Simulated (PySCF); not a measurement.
# C2H2BFO2: core binding energies at several levels of theory

Aim: compute the core binding energies of C2H2BFO2 (`FC1=COBO1`) at several levels, and see how far they spread and what each costs.

The runs use PySCF 2.14.0, with density-fitted response routines of our own; the level of theory stands in each step. All values are computed, except where a source is named. Atoms are numbered from 0 throughout.

## Step 1: Starting geometry

8 atoms, charge 0, multiplicity 1; geometry from: GFN2-xTB. The atoms were then displaced at random by about 0.01 Å, so the start is not that level's minimum.

Bonds of the start (Å): F0–C1 1.32, C1–C2 1.34, C2–O3 1.41, O3–B4 1.36, B4–O5 1.37, O5–C1 1.34, C2–H6 1.05, B4–H7 1.17.

## Step 2: Relaxing the molecule at PBE0-D3(BJ)/def2-SVP

The job: settings as JSON, then the geometry in Å.

```
{"job": {"xc": "PBE0", "basis": "def2-SVP", "d3": "d3bj", "grid": 1, "shake": 0.01, "kind": "geom"}, "charge": 0, "multiplicity": 1}
F     -1.822690    -1.406460    -0.003770
C     -0.793780    -0.584770    -0.007110
C     -0.731460     0.755050    -0.009060
O      0.641800     1.093290    -0.002840
B      1.304750    -0.088910    -0.013920
O      0.424470    -1.137420    -0.009500
H     -1.442360     1.526870     0.002480
H      2.474400    -0.176790    -0.008760
```

The run is started by

```bash
OMP_NUM_THREADS=1 python probes_run.py task.json out
```

The driver reads the jobs from task.json and runs them one after another.

Standard output:

```text
step   0  E = -351.97010021  max force = 0.041288
step   1  E = -351.96773237  max force = 0.015068
step   2  E = -351.97123040  max force = 0.009717
step   3  E = -351.97197966  max force = 0.010601
step   4  E = -351.97281132  max force = 0.003188
step   5  E = -351.97288218  max force = 0.000848
step   6  E = -351.97289755  max force = 0.000605
step   7  E = -351.97289821  max force = 0.000253
optimisation converged
```

Run time: 22 s. Hardware: 1 thread of Arm Neoverse V1, shared host; peak memory 0.38 GiB.

Along the way: (the energy doesn't fall at every step)

| step | energy from step 0 (eV) | largest force component (eV/Å) |
| --- | --- | --- |
| 0 | 0.0000 | 2.1231 |
| 1 | 0.0644 | 0.7748 |
| 2 | -0.0308 | 0.4997 |
| 3 | -0.0511 | 0.5451 |
| 4 | -0.0738 | 0.1639 |
| 5 | -0.0757 | 0.0436 |
| 6 | -0.0761 | 0.0311 |
| 7 | -0.0761 | 0.0130 |

Close pairs (by a distance rule), those that changed most:

| bond | before (Å) | after (Å) | change (Å) |
| --- | --- | --- | --- |
| C2–O3 | 1.414 | 1.376 | -0.038 |
| C2–H6 | 1.049 | 1.085 | +0.036 |
| B4–H7 | 1.173 | 1.194 | +0.021 |
| B4–O5 | 1.369 | 1.387 | +0.018 |
| F0–C1 | 1.317 | 1.302 | -0.015 |
| O3–B4 | 1.355 | 1.368 | +0.012 |
| C1–O5 | 1.338 | 1.344 | +0.007 |
| C1–C2 | 1.341 | 1.340 | -0.001 |

The next job starts from the end point, and lists it.

| at the end point | value |
| --- | --- |
| point group (found at 0.08 Å tolerance) | Cs |
| rotational constants (GHz, main isotopes) | 9.425, 3.666, 2.639 |
| dipole moment (D) | 0.87 |

## Step 3: Core-electron binding energies: SCAN, X2C

The job: settings as JSON, then the geometry in Å.

```
{"job": {"kind": "xps"}, "charge": 0, "multiplicity": 1}
F     -1.152577    -0.921537     1.743815
C     -0.506086    -0.381952     0.750647
C     -0.644206     0.803736     0.141294
O      0.301826     0.872538    -0.855370
B      0.993194    -0.306459    -0.808781
O      0.487006    -1.105796     0.205311
H     -1.323978     1.634357     0.300857
H      1.896375    -0.615590    -1.525339
```

Method: delta-SCF UKS SCAN, pcX-2 on the ionised atom, pcseg-1 elsewhere, spin-free X2C.

Standard output:

```text
ground state, core basis on atom 0 (F), 125 functions
  cycle   1  E = -352.59213165  |g| = 7.77e-01
  cycle   2  E = -352.34817055  |g| = 1.39e+00
  cycle   3  E = -352.68774848  |g| = 1.69e-01
  cycle   4  E = -352.69209084  |g| = 9.25e-02
  cycle   5  E = -352.69355936  |g| = 2.65e-02
  cycle   6  E = -352.69370739  |g| = 1.01e-02
  cycle   7  E = -352.69372923  |g| = 2.54e-03
  cycle   8  E = -352.69373180  |g| = 7.74e-04
  cycle   9  E = -352.69373081  |g| = 3.16e-04
  E(ground) = -352.70450127 Eh
hole in F 1s of atom 0
  cycle   1  E = -326.28011695  |g| = 2.58e+00
  cycle   2  E = -325.70137511  |g| = 2.39e+00
  cycle   3  E = -326.75168503  |g| = 9.12e-01
  cycle   4  E = -326.96736558  |g| = 6.62e-01
  cycle   5  E = -327.15805351  |g| = 1.47e-01
  cycle   6  E = -327.16374203  |g| = 8.74e-02
  cycle   7  E = -327.16653459  |g| = 1.57e-02
  cycle   8  E = -327.16661687  |g| = 6.66e-03
  cycle   9  E = -327.16663340  |g| = 3.04e-03
  cycle  10  E = -327.16663841  |g| = 5.98e-04
  cycle  11  E = -327.16663726  |g| = 2.71e-04
  E(ion) = -327.18317330 Eh   <S^2> = 0.7566   hole on atom = 1.000   binding energy = 694.471 eV
ground state, core basis on atom 1 (C), 125 functions
  cycle   1  E = -352.65643496  |g| = 1.09e-01
  cycle   2  E = -352.65347633  |g| = 1.63e-01
  cycle   3  E = -352.65767103  |g| = 2.06e-02
  cycle   4  E = -352.65767361  |g| = 1.87e-02
  cycle   5  E = -352.65775743  |g| = 1.78e-03
  cycle   6  E = -352.65775862  |g| = 7.25e-04
  cycle   7  E = -352.65775849  |g| = 1.04e-04
  E(ground) = -352.66664478 Eh
hole in C 1s of atom 1
  cycle   1  E = -341.25997552  |g| = 1.51e+00
  cycle   2  E = -339.79073121  |g| = 2.40e+00
  cycle   3  E = -341.69868702  |g| = 5.53e-01
  cycle   4  E = -341.72836000  |g| = 4.84e-01
  cycle   5  E = -341.81598491  |g| = 1.18e-01
  cycle   6  E = -341.82018542  |g| = 4.55e-02
  cycle   7  E = -341.82094446  |g| = 1.92e-02
  cycle   8  E = -341.82116747  |g| = 7.63e-03
  cycle   9  E = -341.82123988  |g| = 5.31e-03
  cycle  10  E = -341.82127923  |g| = 3.69e-03
  cycle  11  E = -341.82129894  |g| = 1.83e-03
  cycle  12  E = -341.82130203  |g| = 6.75e-04
  cycle  13  E = -341.82130252  |g| = 1.44e-04
  E(ion) = -341.83059851 Eh   <S^2> = 0.8118   hole on atom = 1.000   binding energy = 294.864 eV
ground state, core basis on atom 2 (C), 125 functions
  cycle   1  E = -352.65316265  |g| = 5.85e-02
  cycle   2  E = -352.65308354  |g| = 2.51e-02
  cycle   3  E = -352.65288439  |g| = 3.76e-02
  cycle   4  E = -352.65322982  |g| = 7.18e-03
  cycle   5  E = -352.65323860  |g| = 1.63e-03
  cycle   6  E = -352.65323883  |g| = 3.72e-04
  E(ground) = -352.66217151 Eh
hole in C 1s of atom 2
  cycle   1  E = -341.33885605  |g| = 1.51e+00
  cycle   2  E = -340.11352552  |g| = 2.19e+00
  cycle   3  E = -341.78901217  |g| = 5.27e-01
  cycle   4  E = -341.84171905  |g| = 4.05e-01
  cycle   5  E = -341.89982437  |g| = 1.08e-01
  cycle   6  E = -341.90368648  |g| = 3.86e-02
  cycle   7  E = -341.90416746  |g| = 1.41e-02
  cycle   8  E = -341.90425712  |g| = 4.96e-03
  cycle   9  E = -341.90427835  |g| = 2.42e-03
  cycle  10  E = -341.90428396  |g| = 1.46e-03
  cycle  11  E = -341.90428755  |g| = 8.37e-04
  cycle  12  E = -341.90428807  |g| = 4.65e-04
  E(ion) = -341.91371618 Eh   <S^2> = 0.7817   hole on atom = 1.000   binding energy = 292.480 eV
ground state, core basis on atom 3 (O), 125 functions
  cycle   1  E = -352.67785967  |g| = 1.03e-01
  cycle   2  E = -352.67568731  |g| = 1.16e-01
  cycle   3  E = -352.67742756  |g| = 6.64e-02
  cycle   4  E = -352.67829870  |g| = 1.56e-02
  cycle   5  E = -352.67834979  |g| = 1.18e-03
  cycle   6  E = -352.67834982  |g| = 2.84e-04
  E(ground) = -352.68497846 Eh
hole in O 1s of atom 3
  cycle   1  E = -332.01828889  |g| = 2.22e+00
  cycle   2  E = -331.39616255  |g| = 2.30e+00
  cycle   3  E = -332.64395078  |g| = 6.67e-01
  cycle   4  E = -332.68876886  |g| = 5.56e-01
  cycle   5  E = -332.82964630  |g| = 7.59e-02
  cycle   6  E = -332.83111396  |g| = 4.36e-02
  cycle   7  E = -332.83177950  |g| = 1.44e-02
  cycle   8  E = -332.83186333  |g| = 4.38e-03
  cycle   9  E = -332.83187344  |g| = 2.14e-03
  cycle  10  E = -332.83187565  |g| = 1.06e-03
  cycle  11  E = -332.83187748  |g| = 6.25e-04
  cycle  12  E = -332.83187847  |g| = 3.83e-04
  E(ion) = -332.83952921 Eh   <S^2> = 0.7634   hole on atom = 1.000   binding energy = 540.022 eV
ground state, core basis on atom 4 (B), 125 functions
  cycle   1  E = -352.64436918  |g| = 1.11e-01
  cycle   2  E = -352.63873671  |g| = 1.99e-01
  cycle   3  E = -352.64611582  |g| = 2.79e-02
  cycle   4  E = -352.64620280  |g| = 2.03e-02
  cycle   5  E = -352.64629988  |g| = 3.63e-03
  cycle   6  E = -352.64630352  |g| = 6.89e-04
  cycle   7  E = -352.64630293  |g| = 1.98e-04
  E(ground) = -352.65604294 Eh
hole in B 1s of atom 4
  cycle   1  E = -344.98228113  |g| = 1.17e+00
  cycle   2  E = -343.65743790  |g| = 1.87e+00
  cycle   3  E = -345.21431528  |g| = 5.51e-01
  cycle   4  E = -345.35796725  |g| = 2.23e-01
  cycle   5  E = -345.37518164  |g| = 1.23e-01
  cycle   6  E = -345.38094014  |g| = 3.59e-02
  cycle   7  E = -345.38152419  |g| = 2.81e-02
  cycle   8  E = -345.38196905  |g| = 1.14e-02
  cycle   9  E = -345.38217752  |g| = 6.63e-03
  cycle  10  E = -345.38225964  |g| = 4.96e-03
  cycle  11  E = -345.38227545  |g| = 2.33e-03
  cycle  12  E = -345.38227636  |g| = 4.73e-04
  E(ion) = -345.39076656 Eh   <S^2> = 0.9045   hole on atom = 1.000   binding energy = 197.698 eV
ground state, core basis on atom 5 (O), 125 functions
  cycle   1  E = -352.67776173  |g| = 1.06e-01
  cycle   2  E = -352.67579057  |g| = 1.17e-01
  cycle   3  E = -352.67754731  |g| = 6.18e-02
  cycle   4  E = -352.67821225  |g| = 2.03e-02
  cycle   5  E = -352.67830935  |g| = 1.95e-03
  cycle   6  E = -352.67831156  |g| = 6.16e-04
  cycle   7  E = -352.67831075  |g| = 1.03e-04
  E(ground) = -352.68491750 Eh
hole in O 1s of atom 5
  cycle   1  E = -332.00654566  |g| = 2.23e+00
  cycle   2  E = -331.28380661  |g| = 2.36e+00
  cycle   3  E = -332.59281758  |g| = 7.27e-01
  cycle   4  E = -332.66096596  |g| = 5.86e-01
  cycle   5  E = -332.81370491  |g| = 1.36e-01
  cycle   6  E = -332.81905340  |g| = 6.42e-02
  cycle   7  E = -332.82034936  |g| = 1.30e-02
  cycle   8  E = -332.82041004  |g| = 5.55e-03
  cycle   9  E = -332.82042290  |g| = 2.73e-03
  cycle  10  E = -332.82042623  |g| = 9.67e-04
  cycle  11  E = -332.82042838  |g| = 5.28e-04
  cycle  12  E = -332.82042964  |g| = 3.41e-04
  E(ion) = -332.82690522 Eh   <S^2> = 0.7627   hole on atom = 1.000   binding energy = 540.364 eV
```

Wall time 26 s (1 thread of Arm Neoverse V1, shared host); peak memory 0.44 GiB.

Binding energies by hole, beside the orbital energy of the ground state; the difference holds orbital relaxation and, for a density functional, its self-interaction error:

| hole | stands for | environment | ΔSCF (eV) | −ε (eV) | ⟨S²⟩ |
| --- | --- | --- | --- | --- | --- |
| F1s on F0 | F0 | vinylic fluorine | 694.47 | 668.4 | 0.757 |
| C1s on C1 | C1 | alkene carbon bearing oxygen bonded to F | 294.86 | 277.8 | 0.812 |
| C1s on C2 | C2 | alkene carbon bearing oxygen | 292.48 | 275.5 | 0.782 |
| O1s on O3 | O3 | oxygen bonded to C, B, in a 5-membered ring | 540.02 | 518.2 | 0.763 |
| B1s on B4 | B4 | boron bonded to 2 O, H, in a 5-membered ring | 197.70 (doubtful) | 181.6 | 0.904 |
| O1s on O5 | O5 | oxygen bonded to C, B, in a 5-membered ring | 540.36 | 518.5 | 0.763 |

Doubtful: the ion did not converge, its hole moved, or its ⟨S²⟩ is well above 0.75.

## Step 4: X-ray photoelectron lines: B3LYP, X2C

Same as in step 3 but for these lines:

```diff
@@ -1,2 +1,2 @@
-{"job": {"kind": "xps"}, "charge": 0, "multiplicity": 1}
+{"job": {"kind": "xps", "xc": "B3LYP"}, "charge": 0, "multiplicity": 1}
 F     -1.152577    -0.921537     1.743815
```

With the program's defaults for keys left out, this is: delta-SCF UKS B3LYP, pcX-2 on the ionised atom, pcseg-1 elsewhere, spin-free X2C.

Standard output:

```text
ground state, core basis on atom 0 (F), 125 functions
  cycle   1  E = -352.71653218  |g| = 8.14e-01
  cycle   2  E = -352.50758601  |g| = 1.35e+00
  cycle   3  E = -352.82928244  |g| = 1.14e-01
  cycle   4  E = -352.83073938  |g| = 7.57e-02
  cycle   5  E = -352.83173295  |g| = 1.46e-02
  cycle   6  E = -352.83177144  |g| = 7.08e-03
  cycle   7  E = -352.83178184  |g| = 9.46e-04
  cycle   8  E = -352.83178181  |g| = 2.06e-04
  E(ground) = -352.83168067 Eh
hole in F 1s of atom 0
  cycle   1  E = -326.43012843  |g| = 2.60e+00
  cycle   2  E = -326.26248099  |g| = 2.20e+00
  cycle   3  E = -327.18234822  |g| = 5.69e-01
  cycle   4  E = -327.20964971  |g| = 5.06e-01
  cycle   5  E = -327.32112455  |g| = 7.44e-02
  cycle   6  E = -327.32267135  |g| = 3.73e-02
  cycle   7  E = -327.32315892  |g| = 6.24e-03
  cycle   8  E = -327.32317347  |g| = 2.12e-03
  cycle   9  E = -327.32317539  |g| = 6.93e-04
  cycle  10  E = -327.32317565  |g| = 1.11e-04
  E(ion) = -327.32304281 Eh   <S^2> = 0.7546   hole on atom = 1.000   binding energy = 694.125 eV
ground state, core basis on atom 1 (C), 125 functions
  cycle   1  E = -352.78891903  |g| = 8.55e-02
  cycle   2  E = -352.78765007  |g| = 1.17e-01
  cycle   3  E = -352.78981718  |g| = 9.32e-03
  cycle   4  E = -352.78982346  |g| = 6.56e-03
  cycle   5  E = -352.78983064  |g| = 5.57e-04
  cycle   6  E = -352.78983019  |g| = 1.91e-04
  E(ground) = -352.78968615 Eh
hole in C 1s of atom 1
  cycle   1  E = -341.39608849  |g| = 1.52e+00
  cycle   2  E = -340.34654218  |g| = 2.19e+00
  cycle   3  E = -341.87510223  |g| = 4.43e-01
  cycle   4  E = -341.91174512  |g| = 3.23e-01
  cycle   5  E = -341.94833261  |g| = 8.02e-02
  cycle   6  E = -341.95045465  |g| = 2.05e-02
  cycle   7  E = -341.95061628  |g| = 7.26e-03
  cycle   8  E = -341.95064943  |g| = 3.65e-03
  cycle   9  E = -341.95066644  |g| = 1.84e-03
  cycle  10  E = -341.95067384  |g| = 1.08e-03
  cycle  11  E = -341.95067502  |g| = 6.40e-04
  cycle  12  E = -341.95067573  |g| = 1.80e-04
  E(ion) = -341.95055391 Eh   <S^2> = 0.7738   hole on atom = 1.000   binding energy = 294.948 eV
ground state, core basis on atom 2 (C), 125 functions
  cycle   1  E = -352.78531967  |g| = 4.82e-02
  cycle   2  E = -352.78506032  |g| = 4.24e-02
  cycle   3  E = -352.78534283  |g| = 2.31e-02
  cycle   4  E = -352.78546173  |g| = 7.60e-03
  cycle   5  E = -352.78547199  |g| = 6.17e-04
  cycle   6  E = -352.78547383  |g| = 2.06e-04
  E(ground) = -352.78523995 Eh
hole in C 1s of atom 2
  cycle   1  E = -341.47449597  |g| = 1.52e+00
  cycle   2  E = -340.60172756  |g| = 2.01e+00
  cycle   3  E = -341.96373663  |g| = 4.16e-01
  cycle   4  E = -342.00561795  |g| = 2.74e-01
  cycle   5  E = -342.03109828  |g| = 6.87e-02
  cycle   6  E = -342.03272863  |g| = 1.94e-02
  cycle   7  E = -342.03285862  |g| = 6.31e-03
  cycle   8  E = -342.03287812  |g| = 2.64e-03
  cycle   9  E = -342.03288327  |g| = 1.18e-03
  cycle  10  E = -342.03288578  |g| = 5.09e-04
  cycle  11  E = -342.03288552  |g| = 3.92e-04
  E(ion) = -342.03269648 Eh   <S^2> = 0.7661   hole on atom = 1.000   binding energy = 292.592 eV
ground state, core basis on atom 3 (O), 125 functions
  cycle   1  E = -352.80922247  |g| = 6.96e-02
  cycle   2  E = -352.80888435  |g| = 5.48e-02
  cycle   3  E = -352.80915318  |g| = 3.74e-02
  cycle   4  E = -352.80938065  |g| = 6.79e-03
  cycle   5  E = -352.80939204  |g| = 7.38e-04
  cycle   6  E = -352.80939185  |g| = 2.24e-04
  E(ground) = -352.80937996 Eh
hole in O 1s of atom 3
  cycle   1  E = -332.16238339  |g| = 2.24e+00
  cycle   2  E = -331.71323279  |g| = 2.23e+00
  cycle   3  E = -332.88599109  |g| = 4.76e-01
  cycle   4  E = -332.90481310  |g| = 3.91e-01
  cycle   5  E = -332.97168543  |g| = 4.89e-02
  cycle   6  E = -332.97237351  |g| = 2.11e-02
  cycle   7  E = -332.97252745  |g| = 6.24e-03
  cycle   8  E = -332.97254262  |g| = 1.38e-03
  cycle   9  E = -332.97254351  |g| = 5.59e-04
  cycle  10  E = -332.97254366  |g| = 2.75e-04
  E(ion) = -332.97249377 Eh   <S^2> = 0.7571   hole on atom = 1.000   binding energy = 539.789 eV
ground state, core basis on atom 4 (B), 125 functions
  cycle   1  E = -352.78006913  |g| = 6.37e-02
  cycle   2  E = -352.77895155  |g| = 9.55e-02
  cycle   3  E = -352.78058783  |g| = 1.40e-02
  cycle   4  E = -352.78060881  |g| = 9.75e-03
  cycle   5  E = -352.78063165  |g| = 1.46e-03
  cycle   6  E = -352.78063129  |g| = 2.46e-04
  E(ground) = -352.78073646 Eh
hole in B 1s of atom 4
  cycle   1  E = -345.09809877  |g| = 1.17e+00
  cycle   2  E = -344.05331618  |g| = 1.75e+00
  cycle   3  E = -345.37594262  |g| = 4.77e-01
  cycle   4  E = -345.48780256  |g| = 1.64e-01
  cycle   5  E = -345.49800883  |g| = 8.86e-02
  cycle   6  E = -345.50084890  |g| = 2.43e-02
  cycle   7  E = -345.50109471  |g| = 1.31e-02
  cycle   8  E = -345.50118592  |g| = 4.34e-03
  cycle   9  E = -345.50124097  |g| = 2.21e-03
  cycle  10  E = -345.50127285  |g| = 1.06e-03
  cycle  11  E = -345.50127596  |g| = 7.79e-04
  cycle  12  E = -345.50127726  |g| = 1.33e-04
  E(ion) = -345.50139056 Eh   <S^2> = 0.7980   hole on atom = 1.000   binding energy = 198.081 eV
ground state, core basis on atom 5 (O), 125 functions
  cycle   1  E = -352.80917460  |g| = 6.99e-02
  cycle   2  E = -352.80877427  |g| = 5.62e-02
  cycle   3  E = -352.80903691  |g| = 4.09e-02
  cycle   4  E = -352.80934558  |g| = 5.91e-03
  cycle   5  E = -352.80935405  |g| = 1.21e-03
  cycle   6  E = -352.80935331  |g| = 1.59e-04
  E(ground) = -352.80942623 Eh
hole in O 1s of atom 5
  cycle   1  E = -332.15151706  |g| = 2.24e+00
  cycle   2  E = -331.63865037  |g| = 2.27e+00
  cycle   3  E = -332.84622351  |g| = 5.37e-01
  cycle   4  E = -332.87446784  |g| = 4.41e-01
  cycle   5  E = -332.95872773  |g| = 6.94e-02
  cycle   6  E = -332.96011071  |g| = 3.10e-02
  cycle   7  E = -332.96040898  |g| = 5.78e-03
  cycle   8  E = -332.96042280  |g| = 1.33e-03
  cycle   9  E = -332.96042376  |g| = 4.42e-04
  E(ion) = -332.96052482 Eh   <S^2> = 0.7569   hole on atom = 1.000   binding energy = 540.116 eV
```

Run time: 28 s. Hardware: 1 thread of Arm Neoverse V1, shared host; peak memory 0.47 GiB.

Binding energies by hole, beside the orbital energy of the ground state; the difference holds orbital relaxation and, for a density functional, its self-interaction error:

| hole | stands for | environment | ΔSCF (eV) | −ε (eV) | ⟨S²⟩ |
| --- | --- | --- | --- | --- | --- |
| F1s on F0 | F0 | vinylic fluorine | 694.13 | 673.7 | 0.755 |
| C1s on C1 | C1 | alkene carbon bearing oxygen bonded to F | 294.95 | 281.1 | 0.774 |
| C1s on C2 | C2 | alkene carbon bearing oxygen | 292.59 | 278.9 | 0.766 |
| O1s on O3 | O3 | oxygen bonded to C, B, in a 5-membered ring | 539.79 | 522.4 | 0.757 |
| B1s on B4 | B4 | boron bonded to 2 O, H, in a 5-membered ring | 198.08 | 185.3 | 0.798 |
| O1s on O5 | O5 | oxygen bonded to C, B, in a 5-membered ring | 540.12 | 522.7 | 0.757 |

(Continued in part 2 of 4.)
